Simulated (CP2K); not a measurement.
# C2H6BFN (SMILES [CH2]N(C)BF): GFN1-xTB

Aim: the vertical ionisation energy of C2H6BFN at GFN1-xTB, from 2 runs. 

The results are computed with CP2K 2026.2.

4 further runs of the same task are left out: 1 that didn't finish, 3 set aside as unsound or not needed. Runs told in other sessions of the task aren't counted.

## 1. The structure to begin with

C2H6BFN has 11 atoms, charge 0, and is taken as a doublet. As SMILES, `[CH2]N(C)BF`. The shape is that of a PBE0-D4/def2-TZVP optimisation. This is one conformer, not always the lowest.

Bond lengths: C1–N2 1.375 Å, N2–C3 1.453 Å, N2–B4 1.409 Å, B4–F5 1.337 Å, C1–H6 1.078 Å, C1–H7 1.079 Å, C3–H8 1.088 Å, C3–H9 1.093 Å, C3–H10 1.093 Å, B4–H11 1.194 Å. Some angles: C1–N2–C3 116.2°, C1–N2–B4 122.1°, C3–N2–B4 121.7°, N2–B4–F5 119.5°, N2–C1–H6 118.7°, N2–C1–H7 119.1°, N2–C3–H8 109.9°, N2–C3–H9 110.3°, N2–C3–H10 110.3°, N2–B4–H11 121.0°.

## 2. The energy at GFN1-xTB

File molecule.inp:

```
&GLOBAL
  PROJECT_NAME molecule
  RUN_TYPE ENERGY
  PRINT_LEVEL MEDIUM
&END

&FORCE_EVAL
  METHOD QUICKSTEP
  &DFT
    MULTIPLICITY 2
    UNRESTRICTED_KOHN_SHAM T
    &QS
      METHOD XTB
      EPS_DEFAULT 1.0E-10
      &XTB
        GFN_TYPE TBLITE
        &TBLITE
          METHOD GFN1
        &END
        CHECK_ATOMIC_CHARGES F
      &END
    &END
    &POISSON
      PERIODIC NONE
      POISSON_SOLVER ANALYTIC
    &END
    &SCF
      SCF_GUESS ATOMIC
      EPS_SCF 1.0E-06
      MAX_SCF 150
      ADDED_MOS 8
      &DIAGONALIZATION
        ALGORITHM STANDARD
      &END
      &MIXING
        METHOD DIRECT_P_MIXING
        ALPHA 0.4
      &END
      &SMEAR ON
        METHOD FERMI_DIRAC
        ELECTRONIC_TEMPERATURE [K] 300
        FIXED_MAGNETIC_MOMENT 1.0
      &END
    &END
    &PRINT
      &MOMENTS
        PERIODIC F
        REFERENCE COM
        MAX_MOMENT 1
      &END
      &MO ON
        ENERGIES T
        OCCUPATION_NUMBERS T
        NDIGITS 6
        &EACH
          QS_SCF 0
        &END
        ADD_LAST NUMERIC
      &END
      &HIRSHFELD OFF
      &END
    &END
  &END
  &SUBSYS
    &CELL
      ABC 15.2 15.7 16.2
      PERIODIC NONE
    &END
    &COORD
      C      0.701600    -0.104700     1.290600
      N      0.130900    -0.117000     0.039400
      C     -0.917500     0.860900    -0.196900
      B      0.535300    -1.024300    -0.960300
      F     -0.055300    -0.989500    -2.159600
      H      1.484100    -0.813100     1.510600
      H      0.353500     0.610300     2.019600
      H     -1.295100     0.759800    -1.211800
      H     -1.742000     0.710000     0.505000
      H     -0.528600     1.873800    -0.062400
      H      1.398600    -1.823200    -0.753800
    &END
    &TOPOLOGY
      &CENTER_COORDINATES
      &END
    &END
  &END
&END
```

Started as:

```bash
$ OMP_NUM_THREADS=1 cp2k.psmp -i molecule.inp -o molecule.out
```

The program printed:

```text
CP2K| version string:                                       CP2K version 2026.2
[...]
 GLOBAL| Method name                                                        CP2K
[...]
 GLOBAL| Run type                                                         ENERGY
[...]
                             - Atoms:                                         11
[...]
                             - Spherical basis functions:                     32
[...]
 Number of electrons:                                                         15
[...]
  *** SCF run converged in    13 steps ***
[...]
  Fermi energy:                                                -0.28429722396676
[...]
 TB_DIPOLE| Moment [Debye]         -0.26968143       1.02860509       1.54577960
 TB_DIPOLE| Derivative [a.u.]       0.00000000       0.00000000       0.00000000
[...]
 ENERGY| Total FORCE_EVAL ( QS ) energy [hartree]            -17.188449628256667
[...]
```

It took 1.1 s on 1 thread of AMD EPYC 7R13 (Zen 3), shared host; peak memory 0.24 GiB.

## 3. The singlet cation at the same level

File calc.inp:

```
&GLOBAL
  PROJECT_NAME calc
  RUN_TYPE ENERGY
  PRINT_LEVEL MEDIUM
&END

&FORCE_EVAL
  METHOD QUICKSTEP
  &DFT
    CHARGE 1
    &QS
      METHOD XTB
      EPS_DEFAULT 1.0E-10
      &XTB
        GFN_TYPE TBLITE
        &TBLITE
          METHOD GFN1
        &END
        CHECK_ATOMIC_CHARGES F
      &END
    &END
    &POISSON
      PERIODIC NONE
      POISSON_SOLVER ANALYTIC
    &END
    &SCF
      SCF_GUESS ATOMIC
      EPS_SCF 1.0E-06
      MAX_SCF 150
      ADDED_MOS 8
      &DIAGONALIZATION
        ALGORITHM STANDARD
      &END
      &MIXING
        METHOD DIRECT_P_MIXING
        ALPHA 0.4
      &END
    &END
    &PRINT
      &MOMENTS
        PERIODIC F
        REFERENCE COM
        MAX_MOMENT 1
      &END
      &MO ON
        ENERGIES T
        OCCUPATION_NUMBERS T
        NDIGITS 6
        &EACH
          QS_SCF 0
        &END
        ADD_LAST NUMERIC
      &END
      &HIRSHFELD OFF
      &END
    &END
  &END
  &SUBSYS
    &CELL
      ABC 15.2 15.7 16.2
      PERIODIC NONE
    &END
    &COORD
      C      0.701600    -0.104700     1.290600
      N      0.130900    -0.117000     0.039400
      C     -0.917500     0.860900    -0.196900
      B      0.535300    -1.024300    -0.960300
      F     -0.055300    -0.989500    -2.159600
      H      1.484100    -0.813100     1.510600
      H      0.353500     0.610300     2.019600
      H     -1.295100     0.759800    -1.211800
      H     -1.742000     0.710000     0.505000
      H     -0.528600     1.873800    -0.062400
      H      1.398600    -1.823200    -0.753800
    &END
    &TOPOLOGY
      &CENTER_COORDINATES
      &END
    &END
  &END
&END
```

Started as:

```bash
$ OMP_NUM_THREADS=1 cp2k.psmp -i calc.inp > calc.out 2>&1
```

The program printed:

```text
CP2K| version string:                                       CP2K version 2026.2
[...]
 GLOBAL| Method name                                                        CP2K
[...]
 GLOBAL| Run type                                                         ENERGY
[...]
                             - Atoms:                                         11
[...]
                             - Spherical basis functions:                     32
[...]
 Number of electrons:                                                         28
[...]
  *** SCF run converged in    16 steps ***
[...]
  Fermi energy:                                                -0.63045392458893
[...]
 TB_DIPOLE| Moment [Debye]          1.03035001       1.39809818       5.09999715
 TB_DIPOLE| Derivative [a.u.]       0.00000000       0.00000000       0.00000000
[...]
 ENERGY| Total FORCE_EVAL ( QS ) energy [hartree]            -16.723043420057213
[...]
```

Run time: 1.2 s. Hardware: 1 thread of AMD EPYC 7R13 (Zen 3), shared host; peak memory 0.24 GiB.

## 4. Summary of results

At GFN1-xTB:

| quantity | value |
| --- | --- |
| doublet C2H6BFN: total energy | -17.18845 Eh |
| doublet C2H6BFN: dipole moment (from atomic charges alone) | 1.88 D |
| doublet C2H6BFN: HOMO energy (highest over α and β) | -9.07 eV |
| doublet C2H6BFN: LUMO energy (lowest over α and β) | -8.30 eV |
| doublet C2H6BFN: dispersion energy | -8.08 kJ/mol |
| singlet cation: total energy | -16.72304 Eh |
| singlet cation: HOMO energy | -18.72 eV |
| singlet cation: LUMO energy | -16.26 eV |
| singlet cation: HOMO–LUMO gap | 2.46 eV |
| singlet cation: dispersion energy | -8.08 kJ/mol |
| vertical ionisation energy (to the singlet cation) | 12.664 eV |

What this shows: Removing an electron at fixed nuclei costs 12.66 eV (292 kcal/mol). Only the singlet of the ionised species was computed; a triplet could lie lower. No empirical shift is applied, and without it xTB methods put this difference several eV too high. The dipole (doublet C2H6BFN) comes from point charges on the atoms alone, without atomic dipoles, so it is partial.
